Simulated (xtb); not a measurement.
**C8H9F5O2 (SMILES C=C(C)CCOC(=O)C(F)(F)C(F)(F)F), step by step**

We compute an optimisation with harmonic vibrations (singlet C8H9F5O2, GFN2-xTB), then the energy (doublet [C8H9F5O2]+, GFN2-xTB), then an optimisation with harmonic vibrations (doublet [C8H9F5O2]+, GFN2-xTB), then a single-point energy (singlet C8H9F5O2, GFN2-xTB), then charged excitations (singlet C8H9F5O2, GFN1-xTB) of C8H9F5O2. 

Program for the calculation: xtb 6.7.1 later snapshot.

### 1 The system as given

C8H9F5O2: 24 atoms, total charge 0, spin state singlet. As SMILES, `C=C(C)CCOC(=O)C(F)(F)C(F)(F)F`. The coordinates come from a GFN2-xTB relaxation. This is one conformer, not always the lowest. The run starts from this shape.

Some bond lengths: C1–C2 1.323 Å, C2–C3 1.500 Å, C2–C4 1.506 Å, C4–C5 1.519 Å, C5–O6 1.441 Å, O6–C7 1.308 Å, C7–O8 1.193 Å, C7–C9 1.562 Å, C9–F10 1.345 Å, C9–F11 1.350 Å, C9–C12 1.551 Å, C12–F13 1.327 Å, C12–F14 1.335 Å, C12–F15 1.331 Å, C1–H16 1.076 Å, C1–H17 1.075 Å. Some angles: C1–C2–C3 122.0°, C1–C2–C4 124.6°, C3–C2–C4 113.3°, C2–C4–C5 114.9°, C4–C5–O6 107.3°, C5–O6–C7 116.8°, O6–C7–O8 128.3°, O6–C7–C9 109.1°, O8–C7–C9 122.5°, C7–C9–F10 110.8°.

### 2 An optimisation with harmonic vibrations at GFN2-xTB (ALPB woctanol) (run 1)

The input, input.xyz:

```xyz
24

C     -3.03615    -1.30968     0.24560
C     -2.69599    -0.04443     0.06507
C     -3.71304     1.05731     0.04263
C     -1.28461     0.44230    -0.13611
C     -0.22724    -0.64854    -0.14418
O      1.04655    -0.00837    -0.35646
C      2.09101    -0.78910    -0.45252
O      2.13399    -1.97919    -0.38171
C      3.36975     0.08781    -0.64381
F      4.34171    -0.61273    -1.25569
F      3.11425     1.16842    -1.41159
C      3.88834     0.57167     0.73600
F      4.95475     1.35444     0.62781
F      2.93974     1.26189     1.37322
F      4.21394    -0.46382     1.50675
H     -4.06611    -1.59061     0.38378
H     -2.32563    -2.11595     0.26464
H     -3.68807     1.57639    -0.91455
H     -3.49671     1.78849     0.82019
H     -4.71360     0.66620     0.20042
H     -1.03841     1.15642     0.65442
H     -1.22836     0.98541    -1.08338
H     -0.39198    -1.37030    -0.94947
H     -0.18814    -1.18402     0.80893
```

Launch:

```
$ xtb input.xyz --alpb woctanol --ohess tight > run.log
```

Output, shortened:

```text
* xtb version 6.7.1
[...]
      * Solvation model:               ALPB
        Solvent                        woctanol
[...]
        Solvent mass                       1.3023E+02 g/mol
[...]
          :  # basis functions                  69          :
[...]
          :  # electrons                        88          :
[...]
          :  Hamiltonian                  GFN2-xTB          :
[...]
          :  net charge                          0          :
          :  unpaired electrons                  0          :
[...]
   *** convergence criteria satisfied after 11 iterations ***
[...]
   *** GEOMETRY OPTIMIZATION CONVERGED AFTER 11 ITERATIONS ***
[...]
   *** convergence criteria satisfied after 3 iterations ***
[...]
         ::                     SUMMARY                     ::
         :::::::::::::::::::::::::::::::::::::::::::::::::::::
         :: total energy             -53.496856094846 Eh    ::
         :: w/o Gsasa/hb/shift       -53.491857312467 Eh    ::
         :: gradient norm              0.000151798818 Eh/a0 ::
         :: HOMO-LUMO gap              2.750197290685 eV    ::
         ::.................................................::
         :: SCC energy               -53.889541179472 Eh    ::
         :: -> isotropic ES            0.111133433087 Eh    ::
         :: -> anisotropic ES          0.005656260269 Eh    ::
         :: -> anisotropic XC         -0.025929182326 Eh    ::
         :: -> dispersion             -0.017512336314 Eh    ::
         :: -> Gsolv                  -0.011190167581 Eh    ::
         ::    -> Gelec               -0.006191385201 Eh    ::
         ::    -> Gsasa               -0.005471378993 Eh    ::
         ::    -> Ghb                 -0.002039508868 Eh    ::
         ::    -> Gshift               0.002512105481 Eh    ::
[...]
        44        2.0000           -0.3961623             -10.7801 (HOMO)
        45                         -0.2950944              -8.0299 (LUMO)
[...]
     #   Z          covCN         q      C6AA      α(0)
     1   6          2.842    -0.123    31.125     9.143
     2   6          2.936     0.019    27.577     8.612
     3   6          3.761    -0.130    23.051     6.844
     4   6          3.808    -0.085    22.120     6.695
     5   6          3.700     0.062    19.685     6.345
     6   8          1.703    -0.216    17.591     5.663
     7   6          2.713     0.358    20.929     7.489
     8   8          0.856    -0.372    21.139     6.164
     9   6          3.515     0.299    17.219     6.126
    10   9          0.788    -0.188    11.107     3.937
    11   9          0.788    -0.187    11.105     3.936
    12   6          3.329     0.494    17.277     6.597
    13   9          0.791    -0.169    10.922     3.904
    14   9          0.791    -0.178    11.007     3.919
[...]
molecular dipole:
                 x           y           z       tot (Debye)
 q only:       -2.248       0.513       0.123
   full:       -2.046       0.542       0.101       5.385
molecular quadrupole (traceless):
[...]
 projected vibrational frequencies (cm⁻¹)
eigval :       -0.00    -0.00     0.00     0.00     0.00     0.00
eigval :      -12.74    15.40    32.89    39.17    49.58    63.19
eigval :       97.28   136.01   148.87   174.79   199.48   229.40
eigval :      249.27   261.80   331.60   351.10   363.66   410.94
eigval :      426.60   454.88   482.52   499.60   531.84   558.13
eigval :      668.64   677.08   696.47   792.94   794.70   886.97
eigval :      897.19   953.02   963.28   983.85  1005.19  1013.40
eigval :     1068.35  1087.70  1089.19  1093.96  1099.44  1119.72
[...]
          | TOTAL ENERGY              -53.496856094322 Eh   |
          | TOTAL ENTHALPY            -53.317386723872 Eh   |
          | TOTAL FREE ENERGY         -53.379890200955 Eh   |
          | GRADIENT NORM               0.000151980759 Eh/α |
[...]
```

Standard error:

```text
normal termination of xtb
```

It also wrote xtbopt.xyz:

```text
24
 energy: -53.496856094846 gnorm: 0.000151798818 xtb: 6.7.1
C           -3.05424385767804       -1.30744193674465        0.24157550963016
C           -2.69891463076382       -0.04487916753681        0.06667031984162
C           -3.70340055240465        1.06920345405233        0.04791713452023
C           -1.28117424231516        0.42789524149923       -0.13119066028537
C           -0.23535337606702       -0.67513860260750       -0.14667426657001
O            1.05031834868837       -0.03569397446320       -0.34533152458197
C            2.09512659251686       -0.79794506600628       -0.45469935076542
O            2.16232405386747       -1.99214080673526       -0.40458192673792
C            3.36865648669233        0.09193963683074       -0.63891262450595
F            4.35276873765658       -0.60559531249431       -1.24117540305929
F            3.11092563974649        1.16440555175647       -1.41879054815284
C            3.88158475785224        0.59305848279446        0.73550946728941
F            4.95184384719134        1.37257948866821        0.61784155427330
F            2.93624066720504        1.29330328306969        1.36283063298005
F            4.20736004207154       -0.43293909715889        1.52080003305727
H           -4.08753475278752       -1.57653916216514        0.37837766893008
H           -2.35322649100156       -2.12208876352105        0.25777272795739
H           -3.67092369943813        1.59087536573771       -0.90728815930880
H           -3.47881072767162        1.79407294180502        0.82862539888613
H           -4.70822308491328        0.68833224195473        0.20320293002077
H           -1.02796200035814        1.13218576117935        0.66525366656058
H           -1.22030848857847        0.97616751488696       -1.07456831886330
H           -0.39666467850545       -1.38348865800502       -0.96327515596064
H           -0.20041859098794       -1.22011841676186        0.80010089486196
```

Wall time 2.3 s (1 thread of Arm Neoverse V1, shared host).

### 3 The doublet cation: the energy at GFN2-xTB (ALPB woctanol) (run 2)

The input, geom.xyz:

```xyz
24
start
C     -3.054238    -1.307458     0.241563
C     -2.698915    -0.044893     0.066661
C     -3.703406     1.069184     0.047906
C     -1.281176     0.427889    -0.131194
C     -0.235349    -0.675140    -0.146676
O      1.050320    -0.035688    -0.345328
C      2.095132    -0.797933    -0.454693
O      2.162336    -1.992129    -0.404578
C      3.368658     0.091958    -0.638901
F      4.352776    -0.605570    -1.241161
F      3.110924     1.164424    -1.418778
C      3.881579     0.593078     0.735524
F      4.951835     1.372604     0.617861
F      2.936229     1.293316     1.362843
F      4.207357    -0.432920     1.520814
H     -4.087528    -1.576561     0.378361
H     -2.353216    -2.122102     0.257761
H     -3.670929     1.590858    -0.907298
H     -3.478823     1.794053     0.828616
H     -4.708227     0.688307     0.203188
H     -1.027970     1.132179     0.665252
H     -1.220310     0.976163    -1.074571
H     -0.396654    -1.383489    -0.963279
H     -0.200415    -1.220121     0.800098
```

Launch:

```
$ xtb geom.xyz -c 1 -u 1 --alpb woctanol --gfn2 --scc > xtb.out
```

Output, shortened:

```text
* xtb version 6.7.1
[...]
      * Solvation model:               ALPB
        Solvent                        woctanol
[...]
        Solvent mass                       1.3023E+02 g/mol
[...]
          :  # basis functions                  69          :
[...]
          :  # electrons                        87          :
[...]
          :  Hamiltonian                  GFN2-xTB          :
[...]
          :  net charge                          1          :
          :  unpaired electrons                  1          :
[...]
   *** convergence criteria satisfied after 17 iterations ***
[...]
         ::                     SUMMARY                     ::
         :::::::::::::::::::::::::::::::::::::::::::::::::::::
         :: total energy             -53.050961732949 Eh    ::
         :: w/o Gsasa/hb/shift       -53.039834518697 Eh    ::
         :: gradient norm              0.099268836332 Eh/a0 ::
         :: HOMO-LUMO gap              4.673530569283 eV    ::
         ::.................................................::
         :: SCC energy               -53.443646753946 Eh    ::
         :: -> isotropic ES            0.222350027237 Eh    ::
         :: -> anisotropic ES         -0.016203527921 Eh    ::
         :: -> anisotropic XC         -0.021945567210 Eh    ::
         :: -> dispersion             -0.016055582646 Eh    ::
         :: -> Gsolv                  -0.100653124137 Eh    ::
         ::    -> Gelec               -0.089525909885 Eh    ::
         ::    -> Gsasa               -0.005471378841 Eh    ::
         ::    -> Ghb                 -0.008167940893 Eh    ::
         ::    -> Gshift               0.002512105481 Eh    ::
[...]
        44        1.0173           -0.4868036             -13.2466 (HOMO)
        45                         -0.3150546              -8.5731 (LUMO)
[...]
molecular dipole:
                 x           y           z       tot (Debye)
 q only:       -6.771       0.481       0.183
   full:       -6.515       0.439       0.161      16.601
molecular quadrupole (traceless):
[...]
          | TOTAL ENERGY              -53.050961732949 Eh   |
          | GRADIENT NORM               0.099268836332 Eh/α |
          | HOMO-LUMO GAP               4.673530569283 eV   |
           -------------------------------------------------
[...]
```

Standard error:

```text
normal termination of xtb
```

Wall time 0.051 s (1 thread of Arm Neoverse V1, shared host).

(Continued in part 2 of 2.)
